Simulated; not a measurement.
**Cs2HgBr6 (element-swapped structure): how the settings move a single-point run**

How sensitive is a single-point run of Cs2HgBr6 (element-swapped structure) to its settings? A reference run comes first, then four runs with altered input.

Method: reference: DFT PBE, plane waves, PAW, scalar-relativistic, no spin polarisation.

### Step 1. Starting point

It takes space group Fm-3m (No. 225, cubic). Conventional cell: a = 10.706 Å, b = 10.706 Å, c = 10.706 Å, α = 90.00°, β = 90.00°, γ = 90.00°. Hg (site symmetry m-3m) is surrounded by 6 Br at 2.46 Å. Cs (site symmetry -43m) is surrounded by 12 Br at 3.79 Å. Around Br (site symmetry 4mm) lie 1 Hg at 2.46 Å.

Coordinates:

```cif
data_structure
_symmetry_space_group_name_H-M 'P 1'
_symmetry_Int_Tables_number 1
_cell_length_a 7.5706
_cell_length_b 7.5706
_cell_length_c 7.5706
_cell_angle_alpha 60.000
_cell_angle_beta 60.000
_cell_angle_gamma 60.000
_cell_volume 306.82
loop_
_atom_site_label
_atom_site_type_symbol
_atom_site_fract_x
_atom_site_fract_y
_atom_site_fract_z
_atom_site_occupancy
Hg1 Hg 0.00000 0.00000 0.00000 1
Cs1 Cs 0.25000 0.25000 0.25000 1
Cs2 Cs 0.75000 0.75000 0.75000 1
Br1 Br 0.77000 0.23000 0.23000 1
Br2 Br 0.23000 0.77000 0.23000 1
Br3 Br 0.23000 0.77000 0.77000 1
Br4 Br 0.77000 0.23000 0.77000 1
Br5 Br 0.23000 0.23000 0.77000 1
Br6 Br 0.77000 0.77000 0.23000 1
```

### Step 2. Baseline

The input, input.yaml:

```yaml
crystal:
  lattice:
    - [0.0, 5.353231, 5.353231]
    - [5.353231, 0.0, 5.353231]
    - [5.353231, 5.353231, 0.0]
  atoms:
    - { symbol: Hg, position: [0.0, 0.0, 0.0] }
    - { symbol: Cs, position: [0.25, 0.25, 0.25] }
    - { symbol: Cs, position: [0.75, 0.75, 0.75] }
    - { symbol: Br, position: [0.77, 0.23, 0.23] }
    - { symbol: Br, position: [0.23, 0.77, 0.23] }
    - { symbol: Br, position: [0.23, 0.77, 0.77] }
    - { symbol: Br, position: [0.77, 0.23, 0.77] }
    - { symbol: Br, position: [0.23, 0.23, 0.77] }
    - { symbol: Br, position: [0.77, 0.77, 0.23] }
  symmetry: { tolerance: 0.0003 }
kpoints:
  mp_grid: { grid: [3, 3, 3], shift: [0, 0, 0] }
magnetization:
  spin_polarized: false
scf:
  occupations: { method: fermi_dirac }
hamiltonian:
  pseudopotentials: { kind: paw }
  xc: pbe
basis:
  ecutwfc: 420
output:
  forces: true
  stress: true
  eigenvalues: true
```

On the command line:

```bash
dft run input.yaml --threads 1 --pin off --max-ram 2560MiB --backend cpu --events-out ev --progress --plain --runs-dir out
```

The program printed, cut to the lines that bear on the results:

```text
Warning: RAYON_NUM_THREADS=1 ignored (pool sized by the plan → 1); use --threads N
[...]
Pseudopotentials: kind: paw
Pseudopotential: Hg, paw, valence charge 20, recommended cutoff 420 eV (normal), Hg.paw
Pseudopotential: Cs, paw, valence charge 9, recommended cutoff 420 eV (normal), Cs.paw
Pseudopotential: Br, paw, valence charge 7, recommended cutoff 420 eV (normal), Br.paw
Functional definition: PBE
[...]
Crystal: 9 atoms, lattice volume = 306.816 Å³
Basis set: ecut = 420 eV, 5985 PW (Γ), exchange–correlation on 108×108×108 points (8 copies of the dense FFT grid, shifted against one another)
Bands: 49, of which v1, the nominal top of the filled ones, is band 40 counted from 1 (39 counted from 0)
Symmetry: 48 space group operations
Space group: Fm-3m (ITA 225), of the structure as read, at distance tolerance 2.0e-3 Å
k-points: 4 of 27
[...]
SCF iter   1: F=—  HF=-41860.395264 eV  |F-HF|=—  |Δ(HF+E_count)|=         —  Δρ=1.39e-3  dr2=6.97e-3  ethr=1.77e-3  ⟨swp⟩=10.8  Hψ=1062  notcnv=0  defer=2
[...]
SCF iter   8: F=-41860.395632 eV  HF=-41860.395632 eV  |F-HF|=9.31e-10  |Δ(HF+E_count)|=   1.88e-9  Δρ=7.83e-7  dr2=2.66e-9  ethr=1.25e-10  ⟨swp⟩=11.5  Hψ=958  notcnv=0
[...]
SCF converged after 8 iterations
Free energy (F): -41860.395632 eV
[...]
E sigma→0 (E₀):  -41860.313666 eV
Entropy (-TS):   -0.163933 eV (-18.215 meV/atom)
Fermi energy:    4.079322 eV
[...]
--- Forces (eV/Å), atoms counted from 1 ---
  atom   1  Hg     0.00000000    -0.00000000    -0.00000000
  atom   2  Cs    -0.00000000     0.00000000     0.00000000
  atom   3  Cs    -0.00000000    -0.00000000     0.00000000
  atom   4  Br     2.57568921    -0.00000000    -0.00000000
  atom   5  Br     0.00000000     2.57568921     0.00000000
  atom   6  Br    -2.57568921    -0.00000000     0.00000000
  atom   7  Br     0.00000000    -2.57568921    -0.00000000
  atom   8  Br    -0.00000000     0.00000000     2.57568921
[...]
--- Stress (GPa, compression-positive) ---
        7.094538       0.000000       0.000000
       -0.000000       7.094538       0.000000
        0.000000      -0.000000       7.094538
  P = ⅓ Tr σ = 7.0945 GPa (70.945 kbar)
--- Band table (eV) ---
[...]
```

Wall time 5.3 s (1 thread of Arm Neoverse V1, shared host); peak memory 0.53 GiB.

### Step 3. Changed: ecutrho_ratio 9

input.yaml, as its differences from that of step 2:

```diff
@@ -27,2 +27,3 @@
   ecutwfc: 420
+  ecutrho_ratio: 9
 output:
```

On the command line:

```bash
dft run input.yaml --threads 1 --pin off --max-ram 2560MiB --backend cpu --events-out ev --progress --plain --runs-dir out
```

The program printed, cut to the lines that bear on the results:

```text
Warning: RAYON_NUM_THREADS=1 ignored (pool sized by the plan → 1); use --threads N
[...]
Pseudopotentials: kind: paw
Pseudopotential: Hg, paw, valence charge 20, recommended cutoff 420 eV (normal), Hg.paw
Pseudopotential: Cs, paw, valence charge 9, recommended cutoff 420 eV (normal), Cs.paw
Pseudopotential: Br, paw, valence charge 7, recommended cutoff 420 eV (normal), Br.paw
Functional definition: PBE
[...]
Crystal: 9 atoms, lattice volume = 306.816 Å³
Basis set: ecut = 420 eV, 5985 PW (Γ), exchange–correlation on 160×160×160 points (8 copies of the dense FFT grid, shifted against one another)
Bands: 49, of which v1, the nominal top of the filled ones, is band 40 counted from 1 (39 counted from 0)
Symmetry: 48 space group operations
Space group: Fm-3m (ITA 225), of the structure as read, at distance tolerance 2.0e-3 Å
k-points: 4 of 27
[...]
SCF converged after 8 iterations
Free energy (F): -41860.395611 eV
[...]
E sigma→0 (E₀):  -41860.313645 eV
Entropy (-TS):   -0.163933 eV (-18.215 meV/atom)
Fermi energy:    4.079321 eV
[...]
--- Forces (eV/Å), atoms counted from 1 ---
  atom   1  Hg    -0.00000000     0.00000000    -0.00000000
  atom   2  Cs    -0.00000000     0.00000000     0.00000000
  atom   3  Cs    -0.00000000     0.00000000    -0.00000000
  atom   4  Br     2.57569102    -0.00000000     0.00000000
  atom   5  Br     0.00000000     2.57569102     0.00000000
  atom   6  Br    -2.57569102     0.00000000    -0.00000000
  atom   7  Br     0.00000000    -2.57569102    -0.00000000
  atom   8  Br     0.00000000     0.00000000     2.57569102
[...]
--- Stress (GPa, compression-positive) ---
        7.094541      -0.000000      -0.000000
        0.000000       7.094541      -0.000000
        0.000000       0.000000       7.094541
  P = ⅓ Tr σ = 7.0945 GPa (70.945 kbar)
--- Band table (eV) ---
[...]
```

Run time: 7 s. Hardware: 1 thread of Arm Neoverse V1, shared host; peak memory 0.9 GiB.

Changing the numerical grids leaves the energy as it was (0.0 meV/atom).

### Step 4. Changing settings: chi_scale 0.3

input.yaml, as its differences from that of step 2:

```diff
@@ -22,2 +22,3 @@
   occupations: { method: fermi_dirac }
+  initial_density: { chi_scale: 0.3 }
 hamiltonian:
```

On the command line:

```bash
dft run input.yaml --threads 1 --pin off --max-ram 2560MiB --backend cpu --events-out ev --progress --plain --runs-dir out
```

The program printed, cut to the lines that bear on the results:

```text
Warning: RAYON_NUM_THREADS=1 ignored (pool sized by the plan → 1); use --threads N
[...]
Pseudopotentials: kind: paw
Pseudopotential: Hg, paw, valence charge 20, recommended cutoff 420 eV (normal), Hg.paw
Pseudopotential: Cs, paw, valence charge 9, recommended cutoff 420 eV (normal), Cs.paw
Pseudopotential: Br, paw, valence charge 7, recommended cutoff 420 eV (normal), Br.paw
Functional definition: PBE
[...]
Crystal: 9 atoms, lattice volume = 306.816 Å³
Basis set: ecut = 420 eV, 5985 PW (Γ), exchange–correlation on 108×108×108 points (8 copies of the dense FFT grid, shifted against one another)
Bands: 49, of which v1, the nominal top of the filled ones, is band 40 counted from 1 (39 counted from 0)
Symmetry: 48 space group operations
Space group: Fm-3m (ITA 225), of the structure as read, at distance tolerance 2.0e-3 Å
k-points: 4 of 27
[...]
SCF converged after 11 iterations
Free energy (F): -41860.395632 eV
[...]
E sigma→0 (E₀):  -41860.313666 eV
Entropy (-TS):   -0.163933 eV (-18.215 meV/atom)
Fermi energy:    4.079324 eV
[...]
--- Forces (eV/Å), atoms counted from 1 ---
  atom   1  Hg     0.00000000    -0.00000000    -0.00000000
  atom   2  Cs    -0.00000000    -0.00000000     0.00000000
  atom   3  Cs     0.00000000    -0.00000000    -0.00000000
  atom   4  Br     2.57568375    -0.00000000    -0.00000000
  atom   5  Br     0.00000000     2.57568375    -0.00000000
  atom   6  Br    -2.57568375     0.00000000     0.00000000
  atom   7  Br    -0.00000000    -2.57568375    -0.00000000
  atom   8  Br     0.00000000    -0.00000000     2.57568375
[...]
--- Stress (GPa, compression-positive) ---
        7.094481      -0.000000       0.000000
       -0.000000       7.094481       0.000000
       -0.000000      -0.000000       7.094481
  P = ⅓ Tr σ = 7.0945 GPa (70.945 kbar)
--- Band table (eV) ---
[...]
```

It took 11 s on 1 thread of Arm Neoverse V1, shared host; peak memory 0.53 GiB.

With the changed start the energy agrees within 0.5 meV/atom. Cost: 11 SCF cycles against 8, 11 s against 5.3 s.

### Step 5. Changing settings: ecutwfc 800 eV

input.yaml, as its differences from that of step 2:

```diff
@@ -26,3 +26,3 @@
 basis:
-  ecutwfc: 420
+  ecutwfc: "800 eV"
 output:
```

On the command line:

```bash
dft run input.yaml --threads 1 --pin off --max-ram 2560MiB --backend cpu --events-out ev --progress --plain --runs-dir out
```

The program printed, cut to the lines that bear on the results:

```text
Warning: RAYON_NUM_THREADS=1 ignored (pool sized by the plan → 1); use --threads N
[...]
Pseudopotentials: kind: paw
Pseudopotential: Hg, paw, valence charge 20, recommended cutoff 420 eV (normal), Hg.paw
Pseudopotential: Cs, paw, valence charge 9, recommended cutoff 420 eV (normal), Cs.paw
Pseudopotential: Br, paw, valence charge 7, recommended cutoff 420 eV (normal), Br.paw
Functional definition: PBE
[...]
Crystal: 9 atoms, lattice volume = 306.816 Å³
Basis set: ecut = 800 eV, 15665 PW (Γ), exchange–correlation on 144×144×144 points (8 copies of the dense FFT grid, shifted against one another)
Bands: 49, of which v1, the nominal top of the filled ones, is band 40 counted from 1 (39 counted from 0)
Symmetry: 48 space group operations
Space group: Fm-3m (ITA 225), of the structure as read, at distance tolerance 2.0e-3 Å
k-points: 4 of 27
[...]
SCF converged after 8 iterations
Free energy (F): -41860.404097 eV
[...]
E sigma→0 (E₀):  -41860.322129 eV
Entropy (-TS):   -0.163936 eV (-18.215 meV/atom)
Fermi energy:    4.079008 eV
[...]
--- Forces (eV/Å), atoms counted from 1 ---
  atom   1  Hg     0.00000000    -0.00000000    -0.00000000
  atom   2  Cs    -0.00000000     0.00000000     0.00000000
  atom   3  Cs    -0.00000000     0.00000000    -0.00000000
  atom   4  Br     2.57432887    -0.00000000    -0.00000000
  atom   5  Br    -0.00000000     2.57432887     0.00000000
  atom   6  Br    -2.57432887     0.00000000     0.00000000
  atom   7  Br    -0.00000000    -2.57432887     0.00000000
  atom   8  Br    -0.00000000     0.00000000     2.57432887
[...]
--- Stress (GPa, compression-positive) ---
        7.091074      -0.000000       0.000000
       -0.000000       7.091074       0.000000
       -0.000000       0.000000       7.091074
  P = ⅓ Tr σ = 7.0911 GPa (70.911 kbar)
--- Band table (eV) ---
[...]
```

Wall time 13 s (1 thread of Arm Neoverse V1, shared host); peak memory 0.85 GiB.

Changing the cutoff moves the energy by -0.9 meV/atom. More plane waves (800 against 420 eV) lower the energy, so the reference carries about that much basis error. Cost: 13 s against 5.3 s.

### Step 6. Variant: mp_grid.shift [0.5, 0.5, 0.5], mixing.algorithm broyden, mixing.beta 0.2, mixing.ndim 2, xc r2scan

input.yaml, as its differences from that of step 2:

```diff
@@ -17,3 +17,3 @@
 kpoints:
-  mp_grid: { grid: [3, 3, 3], shift: [0, 0, 0] }
+  mp_grid: { grid: [3, 3, 3], shift: [0.5, 0.5, 0.5] }
 magnetization:
@@ -22,5 +22,6 @@
   occupations: { method: fermi_dirac }
+  mixing: { algorithm: broyden, beta: 0.2, ndim: 2 }
 hamiltonian:
   pseudopotentials: { kind: paw }
-  xc: pbe
+  xc: r2scan
 basis:
```

On the command line:

```bash
dft run input.yaml --threads 1 --pin off --max-ram 2560MiB --backend cpu --events-out ev --progress --plain --runs-dir out
```

The program printed, cut to the lines that bear on the results:

```text
Warning: basis.ecutwfc = 420 eV is below the records' recommended 500 eV, and the density's cutoff is lower with it unless basis.ecutrho_ratio is high enough to keep the records' density cutoff: compare with a run at a higher cutoff
Warning: crystal.symmetry: narrowed to the stabiliser of the k-point mesh — unitary ops 48 → 12; excluded 36 operations that carry a point of the 3×3×3 mesh (shift [0.5, 0.5, 0.5]) off the mesh (the run samples exactly the mesh kpoints.mp_grid names, as under crystal.symmetry.detect: [...]
Warning: RAYON_NUM_THREADS=1 ignored (pool sized by the plan → 1); use --threads N
[...]
Pseudopotentials: kind: paw
Pseudopotential: Hg, paw, valence charge 20, recommended cutoff 500 eV (meta_gga), Hg.paw
Pseudopotential: Cs, paw, valence charge 9, recommended cutoff 500 eV (meta_gga), Cs.paw
Pseudopotential: Br, paw, valence charge 7, recommended cutoff 500 eV (meta_gga), Br.paw
Functional definition: r2SCAN
[...]
Crystal: 9 atoms, lattice volume = 306.816 Å³
Basis set: ecut = 420 eV, 5985 PW (Γ), exchange–correlation on 216×216×216 points (64 copies of the dense FFT grid, shifted against one another)
[...]
SCF converged after 26 iterations
Stability not checked: this state was not tested for a lower state beside it, because the mixer in use, unlike msr1, does not test its closes by its own steps (another_mixer; see scf.mixing.algorithm and scf.lower_state_search)
Free energy (F): -41964.697073 eV
[...]
E sigma→0 (E₀):  -41964.607889 eV
Entropy (-TS):   -0.178369 eV (-19.819 meV/atom)
Fermi energy:    3.761835 eV
[...]
--- Forces (eV/Å), atoms counted from 1 ---
  atom   1  Hg     0.00000000    -0.00000000    -0.00000000
  atom   2  Cs     0.00050773     0.00050773     0.00050773
  atom   3  Cs    -0.00050773    -0.00050773    -0.00050773
  atom   4  Br     2.49448566    -0.00649550    -0.00649550
  atom   5  Br    -0.00649550     2.49448566    -0.00649550
  atom   6  Br    -2.49448566     0.00649550     0.00649550
  atom   7  Br     0.00649550    -2.49448566     0.00649550
  atom   8  Br    -0.00649550    -0.00649550     2.49448566
[...]
--- Stress (GPa, compression-positive) ---
        6.267401       0.036988       0.036988
        0.036988       6.267401       0.036988
        0.036988       0.036988       6.267401
  P = ⅓ Tr σ = 6.2674 GPa (62.674 kbar)
--- Band table (eV; the first three rows and the last of 6) ---
[...]
```

Run time: 40 s. Hardware: 1 thread of Arm Neoverse V1, shared host; peak memory 1.2 GiB.

Total energies don't compare across a change of functional; the pressure goes from 7.1 to 6.3 GPa and the largest force goes from 2.58 to 2.49 eV/Å. The k-point mesh changed too. The cutoff is under what these potentials recommend, as the log warns, so basis error is mixed in. Cost: 26 SCF cycles against 8, 40 s against 5.3 s.

### Step 7. Comparison

```
                                                                                                  run     ending   energy change  pressure (GPa)  gap (eV)  force (eV/Å)  cycles   time
                                                                                            reference  converged               0             7.1      0.00          2.58       8  5.3 s
                                                                                   1: ecutrho_ratio 9  converged    0.0 meV/atom             7.1      0.00          2.58       8    7 s
                                                                                     2: chi_scale 0.3  converged    0.0 meV/atom             7.1      0.00          2.58      11   11 s
                                                                                    3: ecutwfc 800 eV  converged   -0.9 meV/atom             7.1      0.00          2.57       8   13 s
4: mp_grid.shift [0.5, 0.5, 0.5], mixing.algorithm broyden, mixing.beta 0.2, mixing.ndim 2, xc r2scan  converged  not comparable             6.3      0.00          2.49      26   40 s
```

Residual by cycle in the longest SCF loop of each run; runs are numbered as in the table. The quantity is the density residual dr2, in eV.

```
cycle  reference    run 1    run 2    run 3    run 4
    1    0.00697  0.00697      108  0.00758   0.0377
    3    0.00117  0.00116      4.3  0.00127  0.00896
    6     1.7e-6   1.6e-6  0.00407   1.8e-6   9.1e-4
    8     2.7e-9   3.5e-9   1.2e-4   6.7e-9   4.0e-4
   10          -        -   3.5e-8        -   8.6e-5
   12          -        -        -        -   4.6e-5
   15          -        -        -        -   1.3e-5
   17          -        -        -        -   3.5e-6
   19          -        -        -        -   1.5e-6
   21          -        -        -        -   7.2e-7
   24          -        -        -        -   2.0e-7
   26          -        -        -        -   8.1e-8
```

**Reading.** Of the converged runs whose energies compare with the reference's, «ecutwfc 800 eV» moves the energy most (-0.9 meV/atom). Run 4 ran under the cutoff that the potentials recommend, as the log warns, so basis error is mixed into its values. Of the variants the dearest is «mp_grid.shift [0.5, 0.5, 0.5], mixing.algorithm broyden, mixing.beta 0.2, mixing.ndim 2, xc r2scan» (40 s), the cheapest «ecutrho_ratio 9» (7 s), on a shared host.

The reference is no final answer either: its mesh is coarse for a cell with so small a gap or none; the cell is far from equilibrium (7 GPa, forces up to 2.6 eV/Å), so its values aren't those of the relaxed material; the structure is made up and not relaxed.
